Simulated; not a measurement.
# B + LiCl (LiBCl) radical: an exchange reaction of three atoms

A grid of calculations on B + LiCl (the system B + ClLi), spin multiplicity 2, to see where the energy is lowest and how it rises around there.

Method: UKS BHLYP-D4/def2-TZVPD; program: unnamed code.

### 1 The part B radical alone

The input, input.yaml:

```yaml
crystal:
  periodic: [false, false, false]
  atoms:
    - { symbol: B, position_ang: [0.0, 0.0, 0.0] }
magnetization:
  spin_polarized: true
  initial_magnetization: 1
basis:
  gaussian: { orbitals: def2-TZVPD }
hamiltonian:
  xc: { name: BHLYP }
```

Command:

```bash
$ dft run input.yaml --threads 1 --pin off --max-ram 2560MiB --backend cpu --events-out ev --progress --plain --runs-dir out
```

The program printed:

```text
Warning: RAYON_NUM_THREADS=1 ignored (pool sized by the plan → 1); use --threads N
Engine: dft, aarch64-unknown-linux-gnu
Functional definition: BHLYP
  parameter a = 0.5
  exchange = (1 - a)*b88_x + a*exact_x
  correlation = lyp_c
207 factors; their error is unknown
mean field evaluation 1: about -670.7459 eV, gradient 3.0e0 eV
mean field evaluation 2: about -670.8532 eV, gradient 8.6e-1 eV
mean field evaluation 4: about -670.8646 eV, gradient 8.6e-2 eV
mean field evaluation 8: about -670.8647 eV, gradient 2.9e-4 eV
mean field -670.86468316 eV, -24.6538223778 hartree, gradient 3.2e-5 eV, S^2 0.754965; 0 other end points of the search recorded, 0 dependent functions left out
reference -670.86478744 eV, -24.6538262101 hartree; 3, 2 occupied and 34, 35 virtual orbitals, 207 factors
Total energy: -670.86478744 eV, -24.6538262101 hartree
```

Wall time 0.43 s (1 thread of Arm Neoverse N1, shared host); peak memory 0.076 GiB.

### 2 Setting up the map

The axes are (1) distance B1–Li2: 9 values from 1.696 to 3.296 Å; (2) distance Li2–Cl3: 9 values from 1.840 to 3.440 Å.

Nothing else is relaxed (the angle B1–Li2–Cl3 is fixed at 180 degrees). Energies count from B far from the relaxed LiCl (each part in its own basis).

Below, 3 of the grid's runs; all are launched alike.

### 3 The run at distance B1–Li2 = 1.696 Å, distance Li2–Cl3 = 1.947 Å

The input, input.yaml:

```yaml
crystal:
  periodic: [false, false, false]
  atoms:
    - { symbol: B, position_ang: [-1.696, 0.0, 0.0] }
    - { symbol: Li, position_ang: [0.0, 0.0, 0.0] }
    - { symbol: Cl, position_ang: [1.947, 0.0, 0.0] }
magnetization:
  spin_polarized: true
  initial_magnetization: 1
basis:
  gaussian: { orbitals: def2-TZVPD }
hamiltonian:
  xc: { name: BHLYP }
  dispersion: d4
output:
  forces: true
```

Command:

```bash
$ dft run input.yaml --threads 1 --pin off --max-ram 2560MiB --backend cpu --events-out ev --progress --plain --runs-dir out
```

The program printed, cut to the lines that bear on the results:

```text
Warning: RAYON_NUM_THREADS=1 ignored (pool sized by the plan → 1); use --threads N
[...]
Functional definition: BHLYP
[...]
700 factors; their error is unknown
[...]
mean field -13399.61806072 eV, -492.4268811442 hartree, gradient 4.1e-6 eV, S^2 0.754728; 2 other end points of the search recorded, 0 dependent functions left out
[...]
reference -13399.61821354 eV, -492.4268867603 hartree; 13, 12 occupied and 87, 88 virtual orbitals, 700 factors
Total energy: -13399.67849425 eV, -492.4291020353 hartree
Atom 0 at    -1.696000     0.000000     0.000000 Å, force    -5.825049    -0.000000    -0.000000 eV/Å
Atom 1 at     0.000000     0.000000     0.000000 Å, force     5.146284     0.000000     0.000000 eV/Å
Atom 2 at     1.947000     0.000000     0.000000 Å, force     0.678765    -0.000000    -0.000000 eV/Å
Dipole moment:    -1.491205     0.000000    -0.000000 e Å
```

Wall time 23 s (1 thread of Arm Neoverse N1, shared host); peak memory 0.23 GiB.

Energy on the map's scale: 95 kJ/mol.

### 4 The run at distance B1–Li2 = 2.564 Å, distance Li2–Cl3 = 2.287 Å

input.yaml: that of step 3 with these lines changed.

```diff
@@ -3,5 +3,5 @@
   atoms:
-    - { symbol: B, position_ang: [-1.696, 0.0, 0.0] }
+    - { symbol: B, position_ang: [-2.564, 0.0, 0.0] }
     - { symbol: Li, position_ang: [0.0, 0.0, 0.0] }
-    - { symbol: Cl, position_ang: [1.947, 0.0, 0.0] }
+    - { symbol: Cl, position_ang: [2.287, 0.0, 0.0] }
 magnetization:
```

Command:

```bash
$ dft run input.yaml --threads 1 --pin off --max-ram 2560MiB --backend cpu --events-out ev --progress --plain --runs-dir out
```

The program printed, cut to the lines that bear on the results:

```text
Warning: RAYON_NUM_THREADS=1 ignored (pool sized by the plan → 1); use --threads N
[...]
Functional definition: BHLYP
[...]
700 factors; their error is unknown
[...]
mean field -13400.85329909 eV, -492.4722753169 hartree, gradient 2.1e-5 eV, S^2 0.754809; 1 other end points of the search recorded, 0 dependent functions left out
[...]
reference -13400.85346504 eV, -492.4722814156 hartree; 13, 12 occupied and 87, 88 virtual orbitals, 700 factors
Total energy: -13400.89553016 eV, -492.4738272803 hartree
Atom 0 at    -2.564000     0.000000     0.000000 Å, force     0.092918     0.000000     0.000000 eV/Å
Atom 1 at     0.000000     0.000000     0.000000 Å, force     1.245657    -0.000000    -0.000000 eV/Å
Atom 2 at     2.287000     0.000000     0.000000 Å, force    -1.338574     0.000000     0.000000 eV/Å
Dipole moment:    -2.013457    -0.000000    -0.000000 e Å
```

It took 12 s on 1 thread of Arm Neoverse N1, shared host; peak memory 0.23 GiB.

On the map this point reads −23 kJ/mol.

### 5 The run at distance B1–Li2 = 2.564 Å, distance Li2–Cl3 = 2.104 Å

input.yaml: that of step 4 with these lines changed.

```diff
@@ -5,3 +5,3 @@
     - { symbol: Li, position_ang: [0.0, 0.0, 0.0] }
-    - { symbol: Cl, position_ang: [2.287, 0.0, 0.0] }
+    - { symbol: Cl, position_ang: [2.104, 0.0, 0.0] }
 magnetization:
```

Command:

```bash
$ dft run input.yaml --threads 1 --pin off --max-ram 2560MiB --backend cpu --events-out ev --progress --plain --runs-dir out
```

The program printed, cut to the lines that bear on the results:

```text
Warning: RAYON_NUM_THREADS=1 ignored (pool sized by the plan → 1); use --threads N
[...]
Functional definition: BHLYP
[...]
700 factors; their error is unknown
[...]
mean field -13401.03372950 eV, -492.4789060124 hartree, gradient 2.9e-5 eV, S^2 0.754818; 1 other end points of the search recorded, 0 dependent functions left out
[...]
reference -13401.03389469 eV, -492.4789120830 hartree; 13, 12 occupied and 87, 88 virtual orbitals, 700 factors
Total energy: -13401.07782624 eV, -492.4805265376 hartree
Atom 0 at    -2.564000     0.000000     0.000000 Å, force     0.081813    -0.000000     0.000000 eV/Å
Atom 1 at     0.000000     0.000000     0.000000 Å, force     0.464651     0.000000    -0.000000 eV/Å
Atom 2 at     2.104000     0.000000     0.000000 Å, force    -0.546465    -0.000000    -0.000000 eV/Å
Dipole moment:    -1.828240    -0.000000     0.000000 e Å
```

Wall time 12 s (1 thread of Arm Neoverse N1, shared host); peak memory 0.23 GiB.

Energy on the map's scale: −40 kJ/mol.

### 6 Energy over the grid

81 points were computed. Energies in kJ/mol, from B far from the relaxed LiCl (each part in its own basis):

```
distance Li2–Cl3 (Å) ↓, distance B1–Li2 (Å) →  1.696  1.803  1.960  2.143  2.346  2.564  2.797  3.041  3.296
                                        3.440    292    239    191    164    152    150    148    155    164
                                        3.185    258    205    157    130    119    117    114    120    129
                                        2.941    221    169    121     93     82     82     84     86     93
                                        2.708    183    131     83     55     44     44     48     54     61
                                        2.490    146     94     47     20      8      8     12     18     25
                                        2.287    115     64     17    −10    −21    −23    −18    −12     −6
                                        2.104     96     45     −1    −28    −39    −40    −36    −30    −24
                                        1.947     95     45      0    −27    −38    −39    −35    −30    −24
                                        1.840    109     60     15    −11    −21    −23    −19    −14     −8
```

The largest force on an atom (eV/Å) at each point:

```csv
"distance Li2–Cl3 (Å) ↓, distance B1–Li2 (Å) →",1.696,1.803,1.960,2.143,2.346,2.564,2.797,3.041,3.296
3.440,7.5,5.5,3.6,2.3,1.5,1.5,1.3,1.4,1.4
3.185,7.7,5.7,3.8,2.4,1.7,1.4,1.4,1.5,1.5
2.941,7.8,5.8,3.9,2.6,1.9,1.6,1.4,1.3,1.4
2.708,7.9,5.9,4.0,2.7,2.0,1.7,1.7,1.6,1.6
2.490,7.8,5.8,3.9,2.6,1.9,1.7,1.7,1.7,1.7
2.287,7.4,5.5,3.6,2.3,1.6,1.3,1.4,1.4,1.4
2.104,6.6,4.6,2.8,1.5,0.8,0.5,0.6,0.6,0.6
1.947,5.8,4.0,2.2,0.9,0.8,0.9,1.1,1.1,1.0
1.840,5.7,3.9,2.4,2.4,2.4,2.5,2.6,2.7,2.6
```

The dipole moment (D) at each point:

```tsv
distance Li2–Cl3 (Å) ↓, distance B1–Li2 (Å) →	1.696	1.803	1.960	2.143	2.346	2.564	2.797	3.041	3.296
3.440	14.3	14.8	15.3	15.5	15.6	15.7	15.6	15.5	15.4
3.185	13.3	13.7	14.0	14.2	14.3	14.3	14.3	14.2	14.0
2.941	12.1	12.4	12.7	12.9	13.0	13.0	13.0	12.9	12.8
2.708	11.0	11.2	11.5	11.7	11.8	11.8	11.8	11.7	11.5
2.490	9.9	10.1	10.4	10.6	10.7	10.7	10.6	10.6	10.4
2.287	8.8	9.1	9.4	9.5	9.6	9.7	9.6	9.5	9.4
2.104	7.9	8.2	8.5	8.6	8.8	8.8	8.7	8.7	8.6
1.947	7.2	7.4	7.7	7.9	8.0	8.0	8.0	7.9	7.8
1.840	6.7	6.9	7.2	7.4	7.5	7.6	7.5	7.4	7.3
```

### 7 Outcome

```
                       quantity                                                                                                                                                   value
                   lowest point                                                                                       distance B1–Li2 = 2.564 Å, distance Li2–Cl3 = 2.104 Å, −40 kJ/mol
         highest computed point                                                                      distance B1–Li2 = 1.696 Å, distance Li2–Cl3 = 3.440 Å, 333 kJ/mol above the lowest
largest force on an atom (eV/Å)   0.5 at distance B1–Li2 = 2.564 Å, distance Li2–Cl3 = 2.104 Å to 7.9 at distance B1–Li2 = 1.696 Å, distance Li2–Cl3 = 2.708 Å; 0.5 at the lowest point
              dipole moment (D)  6.7 at distance B1–Li2 = 1.696 Å, distance Li2–Cl3 = 1.840 Å to 15.7 at distance B1–Li2 = 2.564 Å, distance Li2–Cl3 = 3.440 Å; 8.8 at the lowest point
        time for the whole task                                                                                                                         20 min on 1 thread, shared host
```

The lowest computed point is at distance B1–Li2 = 2.564 Å, distance Li2–Cl3 = 2.104 Å, −40 kJ/mol from B far from the relaxed LiCl (each part in its own basis). It is the only kind of minimum in the scanned range. The highest computed point, distance B1–Li2 = 1.696 Å, distance Li2–Cl3 = 3.440 Å, lies 333 kJ/mol above the lowest. Round the minimum the two coordinates are nearly uncoupled.
